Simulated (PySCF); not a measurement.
# [At5]+: forces at shaken geometries

Aim: move all atoms of relaxed [At5]+ at random and read energies and forces. The structure is generated, not taken from experiment.

Program: PySCF 2.14.0. Level of theory: B3LYP, At def2-SVP with ECP60; scalar-relativistic core potentials, no spin–orbit coupling. These are calculated values, not measurements.

3 further runs of the same task are left out: 2 for a known fault of the program, 1 set aside as unsound or not needed.

**1. The starting structure**

5 atoms, charge 1, spin multiplicity 3.

Bond lengths: At1–At5 2.975 Å, At2–At3 2.964 Å, At3–At4 3.230 Å, At4–At5 3.223 Å. Angles: At2–At3–At4 157.1°, At3–At4–At5 100.3°, At1–At5–At4 161.7°.

As a file:

```
At    3.93931   -2.03384    0.00000
At   -0.73810    4.30795    0.00000
At   -2.01447    1.63321   -0.00001
At   -2.16411   -1.59374    0.00001
At    0.97737   -2.31357   -0.00001
```

An earlier session relaxed this geometry at B3LYP, At def2-SVP with ECP60 (triplet, point group Cs).

Its energy there is -1312.615060 Eh.

**2. Atoms moved at random, σ = 0.15 Å**

File run.py (the lines that set the calculation):

```python
mol = gto.M(atom='''
At     3.83541    -1.95030    -0.20461
At    -0.65977     4.26571     0.02898
At    -2.03649     1.50042     0.16647
At    -2.16279    -1.58069     0.03696
At     1.02364    -2.23514    -0.02780''',
    basis={'At': 'def2-SVP'},
    ecp={'At': 'def2-SVP'},
    charge=1, spin=2)
mf = dft.UKS(mol, xc='B3LYP')
mf.grids.atom_grid = (50, 194)
mf = mf.density_fit()  # fitting sets: At def2-universal-JKFIT
mf.conv_tol = 1e-08; mf.max_cycle = 55
mf.kernel(dm0)  # dm0: the density of the relaxed state
```

Run with:

```console
OMP_NUM_THREADS=4 python run.py
```

Standard output:

```text
init E= -1312.62652275979
  HOMO = -0.376316837155  LUMO = -0.349436080488  gap/eV = 0.73146
cycle= 1 E= -1312.60534909808  delta_E= 0.0212  |g|= 0.063  |ddm|= 0.335
  HOMO = -0.361150669441  LUMO = -0.355504439115  gap/eV = 0.15364
cycle= 2 E= -1312.35877369361  delta_E= 0.247  |g|= 0.387  |ddm|= 1.42
  HOMO = -0.376275744075  LUMO = -0.351965701545  gap/eV = 0.66151
cycle= 3 E= -1312.6081352287  delta_E= -0.249  |g|= 0.0404  |ddm|=  1.4
  HOMO = -0.376050267655  LUMO = -0.353330764293  gap/eV = 0.61823
cycle= 4 E= -1312.6099506161  delta_E= -0.00182  |g|= 0.017  |ddm|= 0.0889
  HOMO = -0.375026971347  LUMO = -0.354020827421  gap/eV = 0.57161
cycle= 5 E= -1312.61027008517  delta_E= -0.000319  |g|= 0.0161  |ddm|= 0.0834
  HOMO = -0.376557959064  LUMO = -0.352729833775  gap/eV = 0.64840
cycle= 6 E= -1312.61051718178  delta_E= -0.000247  |g|= 0.00757  |ddm|= 0.05
  HOMO = -0.376872501709  LUMO = -0.352594122879  gap/eV = 0.66065
cycle= 7 E= -1312.6105883593  delta_E= -7.12e-05  |g|= 0.00467  |ddm|= 0.0335
  HOMO = -0.377277455334  LUMO = -0.352067964969  gap/eV = 0.68599
cycle= 8 E= -1312.61063789934  delta_E= -4.95e-05  |g|= 0.00196  |ddm|= 0.0239
  HOMO = -0.377488280452  LUMO = -0.351855028601  gap/eV = 0.69752
cycle= 9 E= -1312.6106819919  delta_E= -4.41e-05  |g|= 0.00152  |ddm|= 0.0321
  HOMO = -0.377601858992  LUMO = -0.351730670478  gap/eV = 0.70399
cycle= 10 E= -1312.61073934059  delta_E= -5.73e-05  |g|= 0.00142  |ddm|= 0.046
  HOMO = -0.377659982665  LUMO = -0.351647776419  gap/eV = 0.70783
...
cycle= 36 E= -1312.61080335467  delta_E= -3.52e-07  |g|= 0.000354  |ddm|= 0.00581
  HOMO = -0.377801769663  LUMO = -0.351592230938  gap/eV = 0.71320
cycle= 37 E= -1312.61079660325  delta_E= 6.75e-06  |g|= 0.000333  |ddm|= 0.0206
  HOMO = -0.377813213828  LUMO = -0.351565569028  gap/eV = 0.71423
cycle= 38 E= -1312.61078971367  delta_E= 6.89e-06  |g|= 0.000293  |ddm|= 0.0253
  HOMO = -0.377850899973  LUMO = -0.351498504504  gap/eV = 0.71709
cycle= 39 E= -1312.61078279787  delta_E= 6.92e-06  |g|= 0.000244  |ddm|= 0.0401
  HOMO = -0.377864807845  LUMO = -0.351512143878  gap/eV = 0.71709
cycle= 40 E= -1312.61078036568  delta_E= 2.43e-06  |g|= 0.000221  |ddm|= 0.0181
  HOMO = -0.377874015757  LUMO = -0.351487817572  gap/eV = 0.71801
cycle= 41 E= -1312.61077887102  delta_E= 1.49e-06  |g|= 0.000174  |ddm|= 0.0372
  HOMO = -0.377889562222  LUMO = -0.351471316873  gap/eV = 0.71888
cycle= 42 E= -1312.61077862774  delta_E= 2.43e-07  |g|= 8.64e-05  |ddm|= 0.0134
  HOMO = -0.377870512255  LUMO = -0.351496775975  gap/eV = 0.71767
cycle= 43 E= -1312.61077873747  delta_E= -1.1e-07  |g|= 5.91e-05  |ddm|= 0.00429
  HOMO = -0.377873088725  LUMO = -0.351502021007  gap/eV = 0.71759
cycle= 44 E= -1312.61077881331  delta_E= -7.58e-08  |g|= 6.78e-05  |ddm|= 0.00826
  HOMO = -0.377872523598  LUMO = -0.351518657144  gap/eV = 0.71713
cycle= 45 E= -1312.61077880968  delta_E= 3.63e-09  |g|= 4.03e-05  |ddm|= 0.000814
  HOMO = -0.377871394567  LUMO = -0.351517838579  gap/eV = 0.71712
Extra cycle  E= -1312.61077880353  delta_E= 6.15e-09  |g|= 0.000117  |ddm|= 0.000493
converged SCF energy = -1312.61077880353  <S^2> = 2.0079487  2S+1 = 3.0052945
```

Run time: 18 s. Hardware: 4 threads of Intel Xeon Platinum 8375C at 2.90GHz (Ice Lake), shared host.

Result: E = -1312.610779 Eh (+0.117 eV from the relaxed state), HOMO -10.28 eV, LUMO -9.57 eV (over both spins), ⟨S²⟩ = 2.008, Mulliken charge on At1 +0.25 e, largest force component 1.095 eV/Å. 

```
atom      Fx      Fy  Fz (eV/Å)
 At1   1.095   0.115     -0.059
 At2  -0.238  -0.331     -0.023
 At3   0.295   0.647      0.078
 At4  -0.189  -0.253     -0.091
 At5  -0.962  -0.179      0.095
```

**3. Atoms moved at random, σ = 0.03 Å**

File run.py (the lines that set the calculation):

```python
mol = gto.M(atom='''
At     3.91836    -1.99631    -0.01247
At    -0.73325     4.24345    -0.00363
At    -2.02209     1.67368     0.03074
At    -2.10690    -1.60360    -0.00512
At     0.94388    -2.31722    -0.00953''',
    basis={'At': 'def2-SVP'},
    ecp={'At': 'def2-SVP'},
    charge=1, spin=2)
mf = dft.UKS(mol, xc='B3LYP')
mf.grids.atom_grid = (50, 194)
mf = mf.density_fit()  # fitting sets: At def2-universal-JKFIT
mf.conv_tol = 1e-08; mf.max_cycle = 55
mf.kernel(dm0)  # dm0: the density of the relaxed state
```

Run with:

```console
OMP_NUM_THREADS=4 python run.py
```

Standard output:

```text
init E= -1312.62844631699
  HOMO = -0.375862699087  LUMO = -0.347058156544  gap/eV = 0.78381
cycle= 1 E= -1312.61257120489  delta_E= 0.0159  |g|= 0.031  |ddm|= 0.17
  HOMO = -0.372675691059  LUMO = -0.353167047503  gap/eV = 0.53086
cycle= 2 E= -1312.60866387227  delta_E= 0.00391  |g|= 0.0695  |ddm|= 0.269
  HOMO = -0.377423058213  LUMO = -0.349388166685  gap/eV = 0.76287
cycle= 3 E= -1312.6136862983  delta_E= -0.00502  |g|= 0.0112  |ddm|= 0.181
  HOMO = -0.377948114287  LUMO = -0.348932534915  gap/eV = 0.78955
cycle= 4 E= -1312.61377909321  delta_E= -9.28e-05  |g|= 0.00455  |ddm|= 0.028
  HOMO = -0.377725616828  LUMO = -0.349005174465  gap/eV = 0.78152
cycle= 5 E= -1312.61379333949  delta_E= -1.42e-05  |g|= 0.00355  |ddm|= 0.0154
  HOMO = -0.377866191892  LUMO = -0.34894623265  gap/eV = 0.78695
cycle= 6 E= -1312.61380756697  delta_E= -1.42e-05  |g|= 0.00121  |ddm|= 0.00881
  HOMO = -0.377948729095  LUMO = -0.348905963545  gap/eV = 0.79029
cycle= 7 E= -1312.61381408353  delta_E= -6.52e-06  |g|= 0.000761  |ddm|= 0.0118
  HOMO = -0.37798826213  LUMO = -0.348928523463  gap/eV = 0.79076
cycle= 8 E= -1312.6138174412  delta_E= -3.36e-06  |g|= 0.000467  |ddm|= 0.00932
  HOMO = -0.377984159581  LUMO = -0.348929164629  gap/eV = 0.79063
cycle= 9 E= -1312.61381938984  delta_E= -1.95e-06  |g|= 0.000296  |ddm|= 0.00672
  HOMO = -0.378003935091  LUMO = -0.348934751043  gap/eV = 0.79101
cycle= 10 E= -1312.61382166465  delta_E= -2.27e-06  |g|= 0.000254  |ddm|= 0.00867
  HOMO = -0.378011422607  LUMO = -0.348928760512  gap/eV = 0.79138
cycle= 11 E= -1312.61382476053  delta_E= -3.1e-06  |g|= 0.000245  |ddm|= 0.0123
  HOMO = -0.378011548611  LUMO = -0.348925438988  gap/eV = 0.79147
cycle= 12 E= -1312.61382676389  delta_E= -2e-06  |g|= 0.000246  |ddm|= 0.00803
  HOMO = -0.378011445564  LUMO = -0.348925473748  gap/eV = 0.79147
cycle= 13 E= -1312.61382664862  delta_E= 1.15e-07  |g|= 0.000246  |ddm|= 0.000461
  HOMO = -0.378014431383  LUMO = -0.348924485184  gap/eV = 0.79158
cycle= 14 E= -1312.61382460618  delta_E= 2.04e-06  |g|= 0.000236  |ddm|= 0.00925
  HOMO = -0.37801190996  LUMO = -0.348927989939  gap/eV = 0.79141
cycle= 15 E= -1312.61382316149  delta_E= 1.44e-06  |g|= 0.000251  |ddm|= 0.0105
  HOMO = -0.378045986681  LUMO = -0.348904127462  gap/eV = 0.79299
cycle= 16 E= -1312.61381972409  delta_E= 3.44e-06  |g|= 0.000239  |ddm|= 0.0325
  HOMO = -0.378055917139  LUMO = -0.348891372337  gap/eV = 0.79361
cycle= 17 E= -1312.6138184257  delta_E= 1.3e-06  |g|= 0.000173  |ddm|= 0.0361
  HOMO = -0.3780375629  LUMO = -0.348907713897  gap/eV = 0.79266
cycle= 18 E= -1312.61381841426  delta_E= 1.14e-08  |g|= 6.79e-05  |ddm|= 0.00476
  HOMO = -0.378015512271  LUMO = -0.348925803428  gap/eV = 0.79157
cycle= 19 E= -1312.61381837516  delta_E= 3.91e-08  |g|= 6.1e-05  |ddm|= 0.00949
  HOMO = -0.378000266389  LUMO = -0.348933833363  gap/eV = 0.79094
cycle= 20 E= -1312.61381839609  delta_E= -2.09e-08  |g|= 3.42e-05  |ddm|= 0.00372
  HOMO = -0.378003120155  LUMO = -0.348932878909  gap/eV = 0.79104
cycle= 21 E= -1312.61381839681  delta_E= -7.17e-10  |g|= 1.14e-05  |ddm|= 0.000796
  HOMO = -0.378005805598  LUMO = -0.348930140497  gap/eV = 0.79119
Extra cycle  E= -1312.61381839657  delta_E= 2.34e-10  |g|= 2.04e-05  |ddm|= 8.93e-05
converged SCF energy = -1312.61381839657  <S^2> = 2.0092398  2S+1 = 3.0061536
```

Wall time 13 s (4 threads of Intel Xeon Platinum 8375C at 2.90GHz (Ice Lake), shared host).

It gives: E = -1312.613818 Eh (+0.034 eV from the relaxed state), HOMO -10.29 eV, LUMO -9.49 eV (over both spins), ⟨S²⟩ = 2.009, Mulliken charge on At1 +0.20 e, largest force component 0.506 eV/Å. 

```
atom      Fx      Fy  Fz (eV/Å)
 At1   0.007  -0.020     -0.015
 At2   0.271   0.506     -0.008
 At3  -0.272  -0.480      0.016
 At4  -0.260   0.019     -0.024
 At5   0.254  -0.024      0.031
```

**4. Atoms moved at random, σ = 0.06 Å**

File run.py (the lines that set the calculation):

```python
mol = gto.M(atom='''
At     3.92453    -2.03958     0.08664
At    -0.70264     4.37516     0.05274
At    -1.96609     1.60092    -0.01507
At    -2.20568    -1.60014    -0.05034
At     0.94989    -2.33636    -0.07397''',
    basis={'At': 'def2-SVP'},
    ecp={'At': 'def2-SVP'},
    charge=1, spin=2)
mf = dft.UKS(mol, xc='B3LYP')
mf.grids.atom_grid = (50, 194)
mf = mf.density_fit()  # fitting sets: At def2-universal-JKFIT
mf.conv_tol = 1e-08; mf.max_cycle = 55
mf.kernel(dm0)  # dm0: the density of the relaxed state
```

Run with:

```console
OMP_NUM_THREADS=4 python run.py
```

Standard output:

```text
init E= -1312.60060210941
  HOMO = -0.383068591388  LUMO = -0.354294386563  gap/eV = 0.78299
cycle= 1 E= -1312.61341363511  delta_E= -0.0128  |g|= 0.0262  |ddm|= 0.145
  HOMO = -0.378083327603  LUMO = -0.350260273712  gap/eV = 0.75710
cycle= 2 E= -1312.6086828286  delta_E= 0.00473  |g|= 0.0736  |ddm|= 0.22
  HOMO = -0.379268121603  LUMO = -0.350799160667  gap/eV = 0.77468
cycle= 3 E= -1312.61387691841  delta_E= -0.00519  |g|= 0.0189  |ddm|= 0.177
  HOMO = -0.380390827431  LUMO = -0.35052024152  gap/eV = 0.81282
cycle= 4 E= -1312.61422349601  delta_E= -0.000347  |g|= 0.00532  |ddm|= 0.0466
  HOMO = -0.38036651609  LUMO = -0.350452535891  gap/eV = 0.81400
cycle= 5 E= -1312.61425949781  delta_E= -3.6e-05  |g|= 0.00278  |ddm|= 0.0174
  HOMO = -0.380380733565  LUMO = -0.350371169858  gap/eV = 0.81660
cycle= 6 E= -1312.61428058525  delta_E= -2.11e-05  |g|= 0.00171  |ddm|= 0.0156
  HOMO = -0.380330216131  LUMO = -0.350320334692  gap/eV = 0.81661
cycle= 7 E= -1312.61430524407  delta_E= -2.47e-05  |g|= 0.00133  |ddm|= 0.0236
  HOMO = -0.380349476531  LUMO = -0.350193214159  gap/eV = 0.82059
cycle= 8 E= -1312.61432842653  delta_E= -2.32e-05  |g|= 0.00089  |ddm|= 0.0247
  HOMO = -0.38035894024  LUMO = -0.350168595385  gap/eV = 0.82152
cycle= 9 E= -1312.61435235292  delta_E= -2.39e-05  |g|= 0.000855  |ddm|= 0.0278
  HOMO = -0.380376060934  LUMO = -0.350141777722  gap/eV = 0.82272
cycle= 10 E= -1312.61437207846  delta_E= -1.97e-05  |g|= 0.000834  |ddm|= 0.0231
  HOMO = -0.380398334039  LUMO = -0.350127322865  gap/eV = 0.82372
...
cycle= 25 E= -1312.61432171014  delta_E= -5.58e-06  |g|= 0.00159  |ddm|= 0.041
  HOMO = -0.381312341498  LUMO = -0.349397881677  gap/eV = 0.86844
cycle= 26 E= -1312.6143189524  delta_E= 2.76e-06  |g|= 0.00143  |ddm|= 0.0273
  HOMO = -0.381065096316  LUMO = -0.349570122227  gap/eV = 0.85702
cycle= 27 E= -1312.61431964684  delta_E= -6.94e-07  |g|= 0.000842  |ddm|= 0.024
  HOMO = -0.380957811133  LUMO = -0.349665163696  gap/eV = 0.85152
cycle= 28 E= -1312.61431784586  delta_E= 1.8e-06  |g|= 0.000657  |ddm|= 0.03
  HOMO = -0.380568497321  LUMO = -0.350018257463  gap/eV = 0.83131
cycle= 29 E= -1312.61432126182  delta_E= -3.42e-06  |g|= 0.000216  |ddm|= 0.0399
  HOMO = -0.380616882282  LUMO = -0.3499942434  gap/eV = 0.83328
cycle= 30 E= -1312.61432483351  delta_E= -3.57e-06  |g|= 0.000213  |ddm|= 0.055
  HOMO = -0.380673792671  LUMO = -0.349914701202  gap/eV = 0.83700
cycle= 31 E= -1312.61432549134  delta_E= -6.58e-07  |g|= 9.64e-05  |ddm|= 0.0216
  HOMO = -0.380663111531  LUMO = -0.349921527159  gap/eV = 0.83652
cycle= 32 E= -1312.61432551081  delta_E= -1.95e-08  |g|= 5.46e-05  |ddm|= 0.00162
  HOMO = -0.380662172576  LUMO = -0.349913405896  gap/eV = 0.83672
cycle= 33 E= -1312.61432561629  delta_E= -1.05e-07  |g|= 3.33e-05  |ddm|= 0.00979
  HOMO = -0.380659567507  LUMO = -0.349919426008  gap/eV = 0.83648
cycle= 34 E= -1312.61432560725  delta_E= 9.04e-09  |g|= 2.28e-05  |ddm|= 0.002
  HOMO = -0.380659408191  LUMO = -0.349917065385  gap/eV = 0.83654
Extra cycle  E= -1312.61432560603  delta_E= 1.23e-09  |g|= 6.53e-05  |ddm|= 0.000303
converged SCF energy = -1312.61432560603  <S^2> = 2.0079032  2S+1 = 3.0052642
```

Wall time 16 s (4 threads of Intel Xeon Platinum 8375C at 2.90GHz (Ice Lake), shared host).

It gives: E = -1312.614326 Eh (+0.020 eV from the relaxed state), HOMO -10.36 eV, LUMO -9.52 eV (over both spins), ⟨S²⟩ = 2.008, Mulliken charge on At1 +0.22 e, largest force component 0.330 eV/Å. 

```
atom      Fx      Fy  Fz (eV/Å)
 At1  -0.153  -0.033     -0.039
 At2  -0.184  -0.330      0.063
 At3   0.214   0.265     -0.124
 At4   0.037   0.050      0.070
 At5   0.085   0.048      0.029
```

**5. The displacements side by side**

| σ (Å) | energy rise (eV) | harmonic estimate −½ F·u (eV) | largest force component (eV/Å) |
| --- | --- | --- | --- |
| 0.15 | 0.117 | 0.122 | 1.09 |
| 0.03 | 0.034 | 0.036 | 0.51 |
| 0.06 | 0.020 | 0.017 | 0.33 |

Every displacement raises the energy. For a harmonic well the rise equals −½ F·u; the two differ by at most 16 % here (a move with σ = 0.06 Å), from anharmonicity, the grid and the small forces left at the relaxed point. These are double-zeta-type bases without diffuse functions. Spin–orbit coupling is left out for this open shell, where it can reorder the states. Open shells may have lower solutions than the one found.
